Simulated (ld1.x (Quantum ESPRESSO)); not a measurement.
# Cr: generating and testing a TM semilocal potential

Task: generate the file, and judge it by its errors in other configurations, its logarithmic derivatives, its ghosts and its cutoff.

Program: ld1.x (Quantum ESPRESSO) 7.5. Reference atom: LDA (PZ), scalar-relativistic, spherical and spin-unpolarised. All values are calculated.

## 1. The atom and the settings

Typed settings, in words:

| Item | Value |
| --- | --- |
| element | chromium (Cr, Z = 24) |
| type | norm-conserving Troullier–Martins (semilocal form) |
| frozen core | [Ne] |
| valence charge | 14 |
| reference configuration | 3s2 3p6 3d5 4s1 4p0 |
| partial waves | 3s (bound): rc 1.40 bohr; 3p (bound): rc 0.95 bohr; 3d (bound): rc 1.10 bohr |
| occupied shells without a wave | 4s |
| local potential | the d channel |
| core correction | a·sin(br)/r model core inside 0.85 bohr |

An earlier all-electron run gives the scale for the radii.

All-electron outer shells of the reference configuration (LDA (PZ), scalar-relativistic, ld1.x):

```
shell  level (eV)  outermost node (bohr)  outermost maximum (bohr)
   2s     -665.48                   0.09                      0.24
   2p     -560.31                      –                      0.20
   3s      -73.56                   0.36                      0.78
   3p      -45.35                   0.33                      0.80
   4s       -4.20                   1.12                      2.74
   3d       -3.13                      –                      0.84
   4p       -1.08                   1.25                      3.85
```

## 2. Generation

The input, Cr.in:

```
 &input
   title='Cr', zed=24., rel=1, dft='PZ', iswitch=3,
   config='[Ar] 3d5 4s1 4p0',
   nld=3, rlderiv=1.55, eminld=-7.0, emaxld=5.0, deld=0.02
 /
 &inputp
   pseudotype=1, tm=.true., lloc=2,
   nlcc=.true., rcore=0.85,
   file_pseudopw='Cr.pp', file_wfcaegen='ae.wfc', file_wfcncgen='nc.wfc'
 /
3
3S  1  0   2.00   0.00  1.40  1.40  0.0
3P  2  1   6.00   0.00  0.95  0.95  0.0
3D  3  2   5.00   0.00  1.10  1.10  0.0
 &test
   configts(1)='3s2 3p6 3d5 4s1 4p0'
 /
```

Started as:

```bash
$ ld1.x < Cr.in > Cr.out
```

Output in Cr.out (without the banner and most projector matrices):

```text
     Program LD1 v.7.5
     --------------------------- All-electron run ----------------------------

     Cr
     scalar relativistic calculation

     atomic number is 24.00
     dft =PZ   lsd =0 sic =0 latt =0  beta=0.20 tr2=1.0E-14
     Exchange-correlation= PZ
                           (   1   1   0   0   0   0   0)
     mesh =1183 r(mesh) =  99.18097 a.u. xmin = -7.00 dx = 0.01250
     1 Ry =  13.60569312 eV, c = 137.03599908

     n l     nl                  e(Ry)          e(Ha)          e(eV)
     1 0     1S 1( 2.00)      -431.1969      -215.5985     -5866.7332
     2 0     2S 1( 2.00)       -48.9119       -24.4560      -665.4807
     2 1     2P 1( 6.00)       -41.1822       -20.5911      -560.3124
     3 0     3S 1( 2.00)        -5.4065        -2.7033       -73.5597
     3 1     3P 1( 6.00)        -3.3330        -1.6665       -45.3484
     3 2     3D 1( 5.00)        -0.2301        -0.1151        -3.1307
     4 0     4S 1( 1.00)        -0.3086        -0.1543        -4.1985
     4 1     4P 1( 0.00)        -0.0795        -0.0398        -1.0823

     final scf error:  9.3E-15 reached in  26 iterations

     Etot =   -2096.955018 Ry,   -1048.477509 Ha,  -28530.526465 eV

     Ekin =    2117.105791 Ry,    1058.552896 Ha,   28804.691704 eV
     Encl =   -5008.495059 Ry,   -2504.247529 Ha,  -68144.046779 eV
     Eh   =     887.467099 Ry,     443.733550 Ha,   12074.605009 eV
     Exc  =     -93.032849 Ry,     -46.516425 Ha,   -1265.776399 eV

     normalization and overlap integrals

     s(1S/1S) =  1.000000  <r> =   0.0637  <r2> =    0.0055  r(max) =   0.0417
     s(2S/2S) =  1.000000  <r> =   0.2939  <r2> =    0.1021  r(max) =   0.2428
     s(2P/2P) =  1.000000  <r> =   0.2602  <r2> =    0.0834  r(max) =   0.1988
     s(3S/3S) =  1.000000  <r> =   0.9036  <r2> =    0.9446  r(max) =   0.7764
     s(3P/3P) =  1.000000  <r> =   0.9672  <r2> =    1.1077  r(max) =   0.7961
     s(3D/3D) =  1.000000  <r> =   1.5117  <r2> =    3.2908  r(max) =   0.8369
     s(4S/4S) =  1.000000  <r> =   3.3938  <r2> =   13.4272  r(max) =   2.7441
     s(4P/4P) =  1.000000  <r> =   5.0376  <r2> =   30.4238  r(max) =   3.8457

     ------------------------ End of All-electron run ------------------------

     --------------------- Generating NC pseudopotential ---------------------

      Generating local pot.: lloc=2, matching radius rcloc =   1.1000

      Computing core charge for nlcc:

       r > 0.86 : true rho core
       r < 0.86 : rho core = a sin(br)/r    a=   0.45  b=   3.31

      Integrated core pseudo-charge :   1.11

      Wfc   3S  rcut= 1.415  Using Troullier-Martins method

      Wfc   3P  rcut= 0.948  Using Troullier-Martins method

     ------------------- End of pseudopotential generation -------------------

     [... the all-electron block is printed once more ...]


     Computing logarithmic derivative in   1.55382
     Computing logarithmic derivative in   1.55382
     Computing the partial wave expansion
     R is outside the sphere for l=    0 j= 0.00
     R is outside the sphere for l=    1 j= 0.00
       no projector for channel:   2

     ---------------------- Testing the pseudopotential ----------------------

     Cr
     scalar relativistic calculation

     atomic number is 24.00   valence charge is 14.00
     dft =PZ   lsd =0 sic =0 latt =0  beta=0.20 tr2=1.0E-14
     mesh =1183 r(mesh) =  99.18097 xmin = -7.00 dx = 0.01250

     n l     nl             e AE (Ry)        e PS (Ry)    De AE-PS (Ry)
     1 0     3S   1( 2.00)       -5.40654       -5.40654       -0.00000
     2 1     3P   1( 6.00)       -3.33304       -3.33312        0.00008
     3 2     3D   1( 5.00)       -0.23010       -0.23009       -0.00002
     2 0     4S   1( 1.00)       -0.30859       -0.34662        0.03804  !
     3 1     4P   1( 0.00)       -0.07955       -0.07979        0.00025

     eps = 1.4E-15  iter = 14

     Etot =   -2096.955018 Ry,   -1048.477509 Ha,  -28530.526465 eV
     Etotps =  -174.561322 Ry,     -87.280661 Ha,   -2375.027776 eV

     Ekin =      86.768714 Ry,      43.384357 Ha,    1180.548502 eV
     Encl =    -425.936846 Ry,    -212.968423 Ha,   -5795.166019 eV
     Ehrt =     147.759185 Ry,      73.879592 Ha,    2010.366121 eV
     Ecxc =     -20.192947 Ry,     -10.096473 Ha,    -274.739034 eV
     (Ecc =      -0.316869 Ry,      -0.158435 Ha,      -4.311228 eV)
     Epseu=      37.040572 Ry,      18.520286 Ha,     503.962655 eV

     ---------------------- End of pseudopotential test ----------------------
```

Run time: 1.4 s. Hardware: 1 thread, shared host. (Generation and the later configuration tests together.)

All-electron and pseudo partial waves u(r) = r·R(r), from the program's wave files:

```
r (bohr)    3p AE   3p PS    3s AE   3s PS
   0.070  -0.3302  0.0204   0.1244  0.1347
   0.140  -0.5619  0.0802  -0.4568  0.2677
   0.210  -0.4871  0.1757  -0.6180  0.3976
   0.280  -0.2270  0.3004  -0.4201  0.5225
   0.350   0.0954  0.4456  -0.0604  0.6409
   0.420   0.4038  0.6003   0.3202  0.7506
   0.490   0.6606  0.7515   0.6476  0.8494
   0.560   0.8534  0.8856   0.8934  0.9345
   0.630   0.9836  0.9906   1.0552  1.0028
   0.700   1.0590  1.0589   1.1432  1.0511
   0.770   1.0901  1.0895   1.1720  1.0767
   0.840   1.0871  1.0870   1.1567  1.0782
   0.910   1.0593  1.0593   1.1106  1.0558
   0.980   1.0144  1.0144   1.0446  1.0119
   1.050   0.9584  0.9584   0.9670  0.9506
   1.120   0.8959  0.8959   0.8842  0.8776
   1.190   0.8305  0.8305   0.8004  0.7985
   1.260   0.7646  0.7646   0.7188  0.7185
   1.330   0.6999  0.6999   0.6412  0.6412
   1.400   0.6378  0.6378   0.5689  0.5689
   1.470   0.5789  0.5789   0.5023  0.5023
   1.540   0.5238  0.5238   0.4419  0.4419
   1.610   0.4726  0.4726   0.3874  0.3874
   1.680   0.4254  0.4254   0.3387  0.3387
   1.750   0.3821  0.3821   0.2953  0.2953
   1.820   0.3426  0.3426   0.2570  0.2570
```

(Continued in part 2 of 2.)
